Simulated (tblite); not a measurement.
# C5H16N2Si: the cost of one run

Programs: tblite 0.8.0 and PySCF 2.14.0, with density-fitted response routines of our own. Each step states its level of theory. These are calculated values for one molecule in the gas phase, unless marked as measured. Atoms are numbered from 0 throughout.

### Step 1. The starting structure

24 atoms, charge 0, multiplicity 1; geometry from: force field or distance geometry start.

Bonds of the start (Å): C0–C1 1.53, C1–N2 1.42, N2–C3 1.47, C3–C4 1.49, N2–N5 1.32, N5–C6 1.43, N5–Si7 1.72, C0–H8 1.13, C0–H9 1.08, C0–H10 1.13, C1–H11 1.09, C1–H12 1.14, C3–H13 1.11, C3–H14 1.13, C4–H15 1.11, C4–H16 1.11, C4–H17 1.12, C6–H18 1.11, C6–H19 1.10, C6–H20 1.12, Si7–H21 1.46, Si7–H22 1.49, Si7–H23 1.46.

### Step 2. Relaxing the molecule with GFN2-xTB

The job: settings as JSON, then the geometry in Å.

```
{"job": {"kind": "relax", "xc": "GFN2-xTB", "basis": "xTB"}, "charge": 0, "multiplicity": 1}
C     -1.364200    -2.004800     0.759700
C     -1.580000    -0.670900     0.050300
N     -0.511900     0.256700     0.208600
C     -0.899000     1.457800    -0.536000
C      0.124400     2.536400    -0.458700
N      0.754600    -0.111900     0.138000
C      1.579800     0.002500     1.301000
Si     1.423800    -1.033300    -1.147100
H     -2.035300    -2.780000     0.295200
H     -0.319900    -2.284100     0.673400
H     -1.680000    -1.914400     1.841000
H     -1.914800    -0.860900    -0.971800
H     -2.473600    -0.204800     0.582700
H     -1.029000     1.156400    -1.593200
H     -1.896200     1.785000    -0.127400
H      0.776800     2.505200     0.440900
H      0.762000     2.629200    -1.357600
H     -0.435400     3.508400    -0.373400
H      1.715800    -0.949500     1.863500
H      1.288600     0.779700     2.027800
H      2.614100     0.261000     0.949000
H      0.521100    -1.506700    -2.194800
H      2.071300    -2.238400    -0.552000
H      2.495100    -0.298900    -1.811200
```

On the command line:

```bash
OMP_NUM_THREADS=1 python probes_run.py task.json out
```

One launch serves the whole session: the jobs run in the order shown.

**Question.** How long does this first job take on 1 thread of Arm Neoverse V1, shared host?

About 1.7 s.
